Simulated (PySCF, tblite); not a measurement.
# C5H8GeO2: geometry, infrared bands and NMR shifts

Aim: predict the infrared bands and NMR shifts of C5H8GeO2 (`CC(=O)C1=C([O][GeH3])C1`).

Programs: tblite 0.8.0 and PySCF 2.14.0, with density-fitted response routines of our own. Each step states its level of theory. These are calculated values for one molecule in the gas phase, unless marked as measured. Atoms count from 0, in the outputs and in this text.

### 1 The starting structure

16 atoms, charge 0, multiplicity 1; geometry from: force field or distance geometry start.

Bonds of the start (Å): C0–C1 1.45, C1–O2 1.26, C1–C3 1.46, C3–C4 1.33, C4–O5 1.40, O5–Ge6 1.80, C4–C7 1.49, C7–C3 1.50, C0–H8 1.10, C0–H9 1.13, C0–H10 1.11, Ge6–H11 1.55, Ge6–H12 1.56, Ge6–H13 1.56, C7–H14 1.12, C7–H15 1.10.

### 2 Relaxing the molecule with GFN2-xTB

What the job is given:

```
{"job": {"kind": "relax", "xc": "GFN2-xTB", "basis": "xTB"}, "charge": 0, "multiplicity": 1}
C     -3.009500     0.612600     0.339200
C     -1.674900     0.777000    -0.195600
O     -1.380900     1.817200    -0.847200
C     -0.579000    -0.174600    -0.028700
C      0.684600    -0.515200    -0.244100
O      1.947200    -0.263800    -0.804400
Ge     3.380700     0.198400     0.189900
C     -0.117600    -1.482400     0.549500
H     -3.237600    -0.326700     0.860100
H     -3.754000     0.712600    -0.507800
H     -3.211600     1.468700     1.018900
H      4.598400    -0.641100    -0.276000
H      3.100300     0.051700     1.720800
H      3.711500     1.676800    -0.161100
H     -0.438100    -2.407900    -0.003600
H     -0.027200    -1.494300     1.646400
```

On the command line:

```bash
$ OMP_NUM_THREADS=1 python probes_run.py task.json out
```

This one command runs all jobs of the session in turn.

Log:

```text
step      E/eV     max force
  0    -673.17982    4.304
  1    -673.43819    3.526
  2    -673.57597    0.851
  3    -673.62470    0.757
  4    -673.69195    0.805
  5    -673.71198    0.723
  6    -673.73133    0.384
  7    -673.74955    0.365
  8    -673.75886    0.338
  9    -673.77998    0.460
 10    -673.79050    0.261
 11    -673.79782    0.187
 12    -673.80242    0.252
 13    -673.80745    0.281
 14    -673.81183    0.181
 15    -673.81497    0.171
 16    -673.81671    0.125
 17    -673.81787    0.127
 18    -673.81892    0.083
 19    -673.81998    0.091
 20    -673.82114    0.105
 21    -673.82259    0.160
 22    -673.82441    0.162
 23    -673.82655    0.136
 24    -673.82888    0.149
 25    -673.83124    0.116
 26    -673.83332    0.145
 27    -673.83490    0.121
 28    -673.83616    0.075
 29    -673.83734    0.086
 30    -673.83857    0.088
 31    -673.83965    0.093
 32    -673.84036    0.068
 33    -673.84079    0.042
 34    -673.84115    0.046
 35    -673.84153    0.053
 36    -673.84188    0.050
 37    -673.84216    0.044
 38    -673.84242    0.043
 39    -673.84277    0.060
 40    -673.84325    0.070
 41    -673.84376    0.062
 42    -673.84420    0.063
 43    -673.84456    0.055
 44    -673.84493    0.056
 45    -673.84537    0.056
 46    -673.84595    0.082
 47    -673.84676    0.106
 48    -673.84805    0.105
 49    -673.85004    0.127
 50    -673.85254    0.154
 51    -673.85532    0.128
 52    -673.85795    0.132
 53    -673.86046    0.138
 54    -673.86281    0.216
 55    -673.86707    0.230
 56    -673.87206    0.198
 57    -673.87825    0.189
 58    -673.88171    0.180
 59    -673.88841    0.215
 60    -673.89193    0.200
 61    -673.89050    0.245
 62    -673.89699    0.168
 63    -673.89933    0.126
 64    -673.90561    0.178
 65    -673.91035    0.126
 66    -673.91380    0.239
 67    -673.92118    0.232
 68    -673.92691    0.243
 69    -673.93607    0.270
 70    -673.95166    0.513
 71    -673.97098    0.330
 72    -673.97191    0.424
 73    -673.99141    0.483
 74    -674.00193    0.418
 75    -674.02402    0.370
 76    -674.04440    0.446
 77    -674.05957    0.489
 78    -674.06413    0.537
 79    -674.08417    0.288
 80    -674.09961    0.229
 81    -674.11473    0.330
 82    -674.12166    0.230
 83    -674.12839    0.231
 84    -674.13275    0.220
 85    -674.13736    0.259
 86    -674.14097    0.185
 87    -674.14565    0.188
 88    -674.15940    0.371
 89    -674.16729    0.314
 90    -674.17454    0.267
 91    -674.17845    0.153
 92    -674.18272    0.133
 93    -674.18719    0.156
 94    -674.19071    0.157
 95    -674.19280    0.118
 96    -674.19398    0.078
 97    -674.19495    0.077
 98    -674.19598    0.081
 99    -674.19690    0.090
100    -674.19774    0.080
101    -674.19844    0.066
102    -674.19896    0.049
103    -674.19940    0.059
104    -674.19988    0.055
105    -674.20042    0.060
106    -674.20097    0.068
107    -674.20150    0.062
108    -674.20205    0.073
109    -674.20264    0.064
110    -674.20314    0.048
111    -674.20344    0.035
112    -674.20362    0.036
113    -674.20379    0.033
114    -674.20401    0.031
115    -674.20428    0.037
116    -674.20451    0.036
117    -674.20465    0.031
118    -674.20473    0.024
119    -674.20481    0.029
120    -674.20492    0.038
121    -674.20504    0.032
122    -674.20518    0.025
123    -674.20533    0.033
124    -674.20548    0.038
125    -674.20567    0.048
126    -674.20592    0.046
127    -674.20622    0.041
128    -674.20654    0.038
129    -674.20682    0.043
130    -674.20707    0.039
131    -674.20730    0.028
132    -674.20746    0.024
133    -674.20757    0.020
134    -674.20763    0.020
135    -674.20769    0.020
136    -674.20776    0.016
137    -674.20785    0.023
138    -674.20793    0.023
139    -674.20799    0.016
140    -674.20803    0.016
141    -674.20808    0.014
142    -674.20814    0.022
143    -674.20823    0.025
144    -674.20834    0.025
145    -674.20846    0.024
146    -674.20860    0.036
147    -674.20881    0.039
148    -674.20902    0.038
149    -674.20919    0.041
150    -674.20932    0.043
151    -674.20945    0.035
152    -674.20968    0.033
153    -674.20996    0.042
154    -674.21034    0.041
155    -674.21060    0.035
156    -674.21077    0.035
157    -674.21088    0.042
158    -674.21102    0.035
159    -674.21123    0.036
160    -674.21137    0.024
161    -674.21152    0.027
162    -674.21167    0.033
163    -674.21187    0.036
164    -674.21218    0.036
165    -674.21242    0.068
166    -674.21258    0.052
167    -674.21285    0.019
168    -674.21292    0.016
169    -674.21296    0.018
170    -674.21301    0.019
171    -674.21315    0.025
172    -674.21350    0.046
173    -674.21418    0.086
174    -674.21498    0.116
175    -674.19814    0.625
176    -674.21602    0.090
177    -674.21643    0.063
178    -674.21720    0.104
179    -674.21761    0.053
180    -674.21787    0.048
181    -674.21820    0.068
182    -674.21833    0.039
183    -674.21841    0.024
184    -674.21846    0.023
185    -674.21849    0.015
186    -674.21850    0.008
```

Relaxation path: (not every step is listed)

| step | energy from step 0 (eV) | largest force (eV/Å) |
| --- | --- | --- |
| 0 | 0.0000 | 4.3044 |
| 1 | -0.2584 | 3.5262 |
| 2 | -0.3962 | 0.8513 |
| 3 | -0.4449 | 0.7568 |
| 4 | -0.5121 | 0.8051 |
| 5 | -0.5322 | 0.7227 |
| 6 | -0.5515 | 0.3839 |
| 7 | -0.5697 | 0.3652 |
| 8 | -0.5790 | 0.3383 |
| 25 | -0.6514 | 0.1165 |
| 42 | -0.6644 | 0.0634 |
| 59 | -0.7086 | 0.2150 |
| 76 | -0.8646 | 0.4462 |
| 93 | -1.0074 | 0.1561 |
| 110 | -1.0233 | 0.0481 |
| 127 | -1.0264 | 0.0409 |
| 144 | -1.0285 | 0.0249 |
| 161 | -1.0317 | 0.0266 |
| 178 | -1.0374 | 0.1042 |
| 181 | -1.0384 | 0.0683 |
| 182 | -1.0385 | 0.0386 |
| 183 | -1.0386 | 0.0238 |
| 184 | -1.0386 | 0.0233 |
| 185 | -1.0387 | 0.0148 |
| 186 | -1.0387 | 0.0081 |

Distances of close pairs at the start and the end, largest changes first:

```
   bond  before (Å)  after (Å)  change (Å)
  C4–O5       1.404      1.291      -0.113
Ge6–H13       1.555      1.487      -0.068
Ge6–H11       1.551      1.487      -0.064
Ge6–H12       1.563      1.503      -0.060
 O5–Ge6       1.805      1.864      +0.059
  C0–C1       1.447      1.504      +0.057
  C0–H9       1.132      1.086      -0.046
  C1–C3       1.461      1.417      -0.044
```

The end geometry stands in the next job.

### 3 Harmonic vibrations with GFN2-xTB

What the job is given:

```
{"job": {"kind": "ir", "xc": "GFN2-xTB", "basis": "xTB"}, "charge": 0, "multiplicity": 1}
C     -2.437295     0.844100    -0.224526
C     -0.947584     0.657779    -0.136594
O     -0.139671     1.487128    -0.553416
C     -0.433640    -0.522059     0.455459
C      0.753963    -1.040625     0.717958
O      2.036402    -0.905690     0.657209
Ge     2.678526     0.666591    -0.111181
C     -0.403991    -1.878798     1.131858
H     -2.882726    -0.005152    -0.738622
H     -2.671407     1.762954    -0.754930
H     -2.854462     0.884075     0.780229
H      2.249151     0.660333    -1.534697
H      4.134480     0.340213     0.070662
H      2.216494     1.787178     0.750230
H     -0.650162    -2.769097     0.561709
H     -0.655676    -1.959985     2.184725
```

Log:

```text
mode    cm-1     km/mol
  1      65.2      6.87
  2      76.8      0.22
  3      84.2     11.40
  4      99.3      0.19
  5     150.6      1.67
  6     158.8      0.00
  7     264.1      0.61
  8     288.0      6.50
  9     365.5     67.83
 10     431.0      0.68
 11     488.5     27.91
 12     538.2     48.09
 13     547.8     47.19
 14     567.7     51.62
 15     596.0     47.17
 16     710.8    151.16
 17     727.1     38.60
 18     769.4     95.77
 19     813.1    174.83
 20     882.1    100.83
 21     962.2      7.38
 22     992.3     33.37
 23     995.6     20.20
 24    1003.4      6.68
 25    1037.9      4.21
 26    1121.8    309.64
 27    1203.2     61.78
 28    1368.2     31.20
 29    1437.2     21.62
 30    1452.2     41.26
 31    1454.2     10.91
 32    1461.7      8.94
 33    1620.4    449.28
 34    1875.0    771.11
 35    1970.6    190.97
 36    2073.9    350.32
 37    2118.9    391.80
 38    2992.8     36.82
 39    3006.2     51.38
 40    3020.7     10.21
 41    3030.3      5.55
 42    3058.3     13.37
```

The strongest bands and the atoms that carry them (share of the mass-weighted mode):

```
cm⁻¹  km/mol                                  atoms
 711   151.2  H12 27 %, H13 14 %, H11 14 %, C0 12 %
 813   174.8           H12 58 %, H13 20 %, H11 20 %
1122   309.6     C1 33 %, H9 16 %, C7 15 %, C3 13 %
1620   449.3                       C1 60 %, O2 31 %
1875   771.1                       C4 55 %, C3 34 %
1971   191.0           H12 77 %, H13 11 %, H11 11 %
2074   350.3           H13 40 %, H11 38 %, H12 21 %
2119   391.8                     H11 50 %, H13 48 %
```

### 4 NMR shieldings: PBE0/pcSseg-1

The job, as its differences from that of step 3:

```diff
@@ -1,2 +1,2 @@
-{"job": {"kind": "ir", "xc": "GFN2-xTB", "basis": "xTB"}, "charge": 0, "multiplicity": 1}
+{"job": {"kind": "nmr", "xc": "PBE0", "basis": "pcSseg-1"}, "charge": 0, "multiplicity": 1}
 C     -2.437295     0.844100    -0.224526
```

Level: GIAO PBE0/pcSseg-1 NMR shielding, non-relativistic, gas phase.

Log:

```text
coarse grid: 63456 points
cycle   1  E = -2421.5847990731  dE =  7.773e-01  |g| = 1.272e+00  |ddm| = 3.897e+00
cycle   2  E = -2421.0119430247  dE =  5.729e-01  |g| = 2.091e+00  |ddm| = 3.031e+00
cycle   3  E = -2421.7529224305  dE = -7.410e-01  |g| = 4.964e-01  |ddm| = 2.569e+00
cycle   4  E = -2421.7978216702  dE = -4.490e-02  |g| = 1.020e-01  |ddm| = 4.715e-01
cycle   5  E = -2421.7988962360  dE = -1.075e-03  |g| = 5.166e-02  |ddm| = 1.018e-01
cycle   6  E = -2421.7993531034  dE = -4.569e-04  |g| = 1.386e-02  |ddm| = 4.891e-02
cycle   7  E = -2421.7993874573  dE = -3.435e-05  |g| = 5.629e-03  |ddm| = 1.650e-02
cycle   8  E = -2421.7993945268  dE = -7.069e-06  |g| = 1.364e-03  |ddm| = 5.715e-03
final grid: 134472 points
cycle   9  E = -2421.7994154552  dE =  1.059e-06  |g| = 2.592e-03  |ddm| = 5.193e-03
cycle  10  E = -2421.7994102724  dE =  5.183e-06  |g| = 5.432e-03  |ddm| = 8.024e-03
cycle  11  E = -2421.7994170074  dE = -6.735e-06  |g| = 4.108e-04  |ddm| = 5.470e-03
cycle  12  E = -2421.7994170387  dE = -3.134e-08  |g| = 3.798e-05  |ddm| = 3.130e-04
cycle  13  E = -2421.7994170390  dE = -2.447e-10  |g| = 1.599e-05  |ddm| = 4.276e-05
converged SCF energy = -2421.7994170390

GIAO shielding tensors (ppm)
atom      isotropic    diamagn.    paramagn.     s11        s22        s33       span
  0 C      156.815     253.295     -96.481    139.793    140.077    190.574     50.782
  1 C       -3.064     244.325    -247.389    -82.438    -34.018    107.264    189.702
  2 O     -272.469     406.073    -678.542   -778.136   -328.428    289.157   1067.293
  3 C      101.006     271.896    -170.890    -13.273    155.645    160.645    173.918
  4 C       10.671     258.454    -247.783   -127.393     45.726    113.680    241.073
  5 O      198.460     403.259    -204.799     37.142    160.946    397.292    360.150
  6 Ge    1364.685    2756.456   -1391.771   1243.630   1297.024   1553.400    309.771
  7 C      161.460     256.920     -95.460    134.084    150.946    199.349     65.265
  8 H       29.403      29.714      -0.311     26.172     28.728     33.309      7.137
  9 H       29.741      29.204       0.537     26.429     28.235     34.560      8.131
 10 H       29.409      29.233       0.176     26.318     28.454     33.455      7.137
 11 H       25.925      30.050      -4.125     20.110     22.193     35.473     15.362
 12 H       26.406      28.284      -1.878     19.361     22.306     37.552     18.191
 13 H       25.946      29.848      -3.902     20.132     22.255     35.451     15.319
 14 H       29.311      31.983      -2.672     24.891     26.638     36.404     11.513
 15 H       29.313      31.734      -2.421     24.891     26.635     36.412     11.521
```

It took 64 s on 1 thread of Arm Neoverse N1, shared host; peak memory 1 GiB.

The references, computed at this level on geometries of the same kind, shield at (ppm): ¹H TMS 31.72, ¹³C TMS 186.9, ¹⁷O H2O 336.1, ⁷³Ge GeMe4 1331. Their shielding less the atom's gives the shift. The references are single molecules in the gas phase, so shifts against H2O, NH3, PH3, H3PO4 or CFCl3 are not on the usual liquid scales and can be off by tens of ppm. Atoms listed in one row are averaged.

```csv
atoms,environment,σ (ppm),δ (ppm)
C1,ketone carbonyl carbon,-3.1,190.0
C4,alkene carbon bearing oxygen,10.7,176.3
C3,β carbon of an enol-ether or enamine type C=C,101.0,85.9
C0,methyl carbon α to a carbonyl,156.8,30.1
C7,three-membered-ring carbon,161.5,25.5
"H11, H12, H13",hydrogen on a germanium bonded to O,26.09,5.62
"H14, H15",hydrogen on a three-membered-ring carbon,29.31,2.41
"H8, H9, H10",hydrogen on a methyl carbon α to a carbonyl,29.52,2.20
O2,ketone oxygen,-272.5,608.5
O5,"oxygen bonded to C, Ge",198.5,137.6
Ge6,"germanium bonded to O, 3 H",1365,-34
```

The run also stored atomic charges by several schemes (e):

| atoms | Mulliken | IAO | Hirshfeld | ESP fit |
| --- | --- | --- | --- | --- |
| C0 | -0.24 | -0.47 | -0.12 | -0.55 |
| C1 | 0.26 | 0.36 | 0.14 | 0.59 |
| O2 | -0.44 | -0.47 | -0.25 | -0.53 |
| C3 | -0.32 | -0.20 | -0.08 | -0.23 |
| C4 | 0.27 | 0.27 | 0.10 | 0.35 |
| O5 | -0.61 | -0.48 | -0.18 | -0.39 |
| Ge6 | 0.51 | 0.75 | 0.42 | 0.50 |
| C7 | -0.12 | -0.28 | -0.09 | -0.31 |

Mayer bond orders: C0–C1 1.03, C1–O2 1.83, C1–C3 1.02, C3–C4 1.50, C4–O5 1.20, O5–Ge6 0.63, C4–C7 1.03, C7–C3 0.89.

Ring of atoms C3, C4, C7: NICS(0) -26.2, NICS(1) -5.7, NICS(1)zz -9.2 ppm (means of both faces).

### 5 Results

```
                                                              quantity                               value
                             strongest single infrared mode (GFN2-xTB)               1875 cm⁻¹, 771 km/mol
                                          zero-point energy (GFN2-xTB)                       68.4 kcal/mol
                                ¹³C shifts against TMS (PBE0/pcSseg-1)  190.0, 176.3, 85.9, 30.1, 25.5 ppm
¹H shifts against TMS (PBE0/pcSseg-1, means over atoms taken as alike)                5.62, 2.41, 2.20 ppm
                                ¹⁷O shifts against H2O (PBE0/pcSseg-1)                    608.5, 137.6 ppm
                             ⁷³Ge shifts against GeMe4 (PBE0/pcSseg-1)                             -34 ppm
```

In words: The optimisation took 186 steps and gained 1.039 eV; among the close pairs (by a distance rule), C4–O5 changed most, from 1.404 to 1.291 Å. All 42 modes are real, so the xTB geometry is a minimum. The strongest single mode, at 1875 cm⁻¹, moves mainly C4 and C3. Unscaled tight-binding wavenumbers are off by several per cent, some by more. Its intensities can rank the bands wrongly. C1 (ketone carbonyl carbon) lies farthest downfield among carbon, at 190.0 ppm; the double bond to the heteroatom, with no lone-pair donor beside it, deshields it most. At PBE0/pcSseg-1: The widest tensor belongs to O2: span 1067 ppm, with a paramagnetic part of -679 ppm. Spin-orbit coupling is left out, which matters for shieldings and couplings at and beside the heavy atoms.
